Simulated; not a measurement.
# Hf3N4: the cost of one run

Program: an electronic-structure code. Level of theory: DFT PBE, scalar-relativistic, plane waves, PAW. These are calculated values, not measurements.

## Step 1: The system as given

It takes space group R-3m (No. 166, trigonal). Conventional cell: a = 3.409 Å, b = 3.409 Å, c = 25.235 Å, α = 90.00°, β = 90.00°, γ = 120.00°. Around Hf (site symmetry 3m) lie 7 N at 2.04 to 2.59 Å. Around Hf (site symmetry -3m) lie 6 N at 2.27 Å. N (site symmetry 3m) is surrounded by 6 Hf at 2.27 to 2.59 Å. N (site symmetry 3m) has 4 Hf at 2.04 to 2.26 Å as nearest neighbours.

Structure file:

```
CELL_PARAMETERS angstrom
-3.40919 -5.90489 0.00000
0.00000 1.96830 -8.41159
8.52298 -2.95244 0.00000
ATOMIC_POSITIONS crystal
Hf 0.81501 0.33403 0.92600
Hf 0.48167 0.33403 0.59267
Hf 0.14834 0.33403 0.25934
Hf 0.31501 0.33403 0.92600
Hf 0.98167 0.33403 0.59267
Hf 0.64834 0.33403 0.25934
Hf 0.35166 0.66597 0.74066
Hf 0.01833 0.66597 0.40733
Hf 0.68499 0.66597 0.07400
Hf 0.85166 0.66597 0.74066
Hf 0.51833 0.66597 0.40733
Hf 0.18499 0.66597 0.07400
Hf 0.00000 0.00000 0.00000
Hf 0.66667 0.00000 0.66667
Hf 0.33333 0.00000 0.33333
Hf 0.50000 0.00000 0.00000
Hf 0.16667 0.00000 0.66667
Hf 0.83333 0.00000 0.33333
N 0.48176 0.13435 0.79270
N 0.14843 0.13435 0.45937
N 0.81510 0.13435 0.12604
N 0.98176 0.13435 0.79270
N 0.64843 0.13435 0.45937
N 0.31510 0.13434 0.12604
N 0.27689 0.39679 0.71075
N 0.94355 0.39679 0.37742
N 0.61022 0.39679 0.04409
N 0.77689 0.39679 0.71075
N 0.44355 0.39679 0.37742
N 0.11022 0.39679 0.04409
N 0.88978 0.60321 0.95591
N 0.55645 0.60321 0.62258
N 0.22311 0.60321 0.28925
N 0.38978 0.60321 0.95591
N 0.05645 0.60321 0.62258
N 0.72311 0.60321 0.28925
N 0.68490 0.86566 0.87396
N 0.35157 0.86565 0.54063
N 0.01824 0.86565 0.20730
N 0.18490 0.86565 0.87396
N 0.85157 0.86565 0.54063
N 0.51824 0.86565 0.20730
```

The runs take a perfect supercell of 42 atoms; the defect goes to fractional position (0.482, 0.134, 0.793).

## Step 2: The perfect supercell

Input file input.yaml:

```yaml
crystal:
  lattice:
    - [-3.40919, -5.904891, -1.0e-06]
    - [0.0, 1.968297, -8.411592]
    - [8.522975, -2.952445, 0.0]
  atoms:
    - { symbol: Hf, position: [0.815007, 0.334026, 0.926003] }
    - { symbol: Hf, position: [0.481674, 0.334027, 0.59267] }
    - { symbol: Hf, position: [0.14834, 0.334025, 0.259336] }
    - { symbol: Hf, position: [0.315007, 0.334026, 0.926003] }
    - { symbol: Hf, position: [0.981674, 0.334027, 0.59267] }
    - { symbol: Hf, position: [0.64834, 0.334025, 0.259336] }
    - { symbol: Hf, position: [0.35166, 0.665975, 0.740664] }
    - { symbol: Hf, position: [0.018326, 0.665973, 0.40733] }
    - { symbol: Hf, position: [0.684993, 0.665974, 0.073997] }
    - { symbol: Hf, position: [0.85166, 0.665975, 0.740664] }
    - { symbol: Hf, position: [0.518326, 0.665973, 0.40733] }
    - { symbol: Hf, position: [0.184993, 0.665974, 0.073997] }
    - { symbol: Hf, position: [0.0, 0.0, 0.0] }
    - { symbol: Hf, position: [0.666667, 1.0e-06, 0.666667] }
    - { symbol: Hf, position: [0.333333, 0.999999, 0.333333] }
    - { symbol: Hf, position: [0.5, 0.0, 0.0] }
    - { symbol: Hf, position: [0.166667, 1.0e-06, 0.666667] }
    - { symbol: Hf, position: [0.833333, 0.999999, 0.333333] }
    - { symbol: "N", position: [0.481763, 0.134346, 0.792705] }
    - { symbol: "N", position: [0.14843, 0.134347, 0.459372] }
    - { symbol: "N", position: [0.815096, 0.134345, 0.126038] }
    - { symbol: "N", position: [0.981763, 0.134346, 0.792705] }
    - { symbol: "N", position: [0.64843, 0.134347, 0.459372] }
    - { symbol: "N", position: [0.315096, 0.134345, 0.126038] }
    - { symbol: "N", position: [0.276886, 0.396789, 0.710754] }
    - { symbol: "N", position: [0.943553, 0.39679, 0.377421] }
    - { symbol: "N", position: [0.61022, 0.396791, 0.044088] }
    - { symbol: "N", position: [0.776886, 0.396789, 0.710754] }
    - { symbol: "N", position: [0.443553, 0.39679, 0.377421] }
    - { symbol: "N", position: [0.11022, 0.396791, 0.044088] }
    - { symbol: "N", position: [0.88978, 0.603209, 0.955912] }
    - { symbol: "N", position: [0.556447, 0.60321, 0.622579] }
    - { symbol: "N", position: [0.223114, 0.603211, 0.289246] }
    - { symbol: "N", position: [0.38978, 0.603209, 0.955912] }
    - { symbol: "N", position: [0.056447, 0.60321, 0.622579] }
    - { symbol: "N", position: [0.723114, 0.603211, 0.289246] }
    - { symbol: "N", position: [0.684904, 0.865655, 0.873962] }
    - { symbol: "N", position: [0.35157, 0.865653, 0.540628] }
    - { symbol: "N", position: [0.018237, 0.865654, 0.207295] }
    - { symbol: "N", position: [0.184904, 0.865655, 0.873962] }
    - { symbol: "N", position: [0.85157, 0.865653, 0.540628] }
    - { symbol: "N", position: [0.518237, 0.865654, 0.207295] }
basis:
  ecutwfc: 420
  fft_grid_basis: typed
kpoints:
  mp_grid: { grid: [2, 2, 2] }
hamiltonian:
  xc: pbe
  pseudopotentials: { kind: paw }
scf:
  occupations: { method: gaussian, width: 0.05 }
output:
  forces: true
  stress: false
  eigenvalues: true
  bader: false
  write_density: true
  volumetric_format: npy
```

Run with:

```bash
dft run input.yaml --threads 4 --pin off --max-ram 10240MiB --backend cpu --events-out ev --progress --plain --runs-dir out
```

Q: Estimate wall time and peak memory on 4 threads of Arm Neoverse V1, shared host.

About 41 s, with a peak of 3.7 GiB.
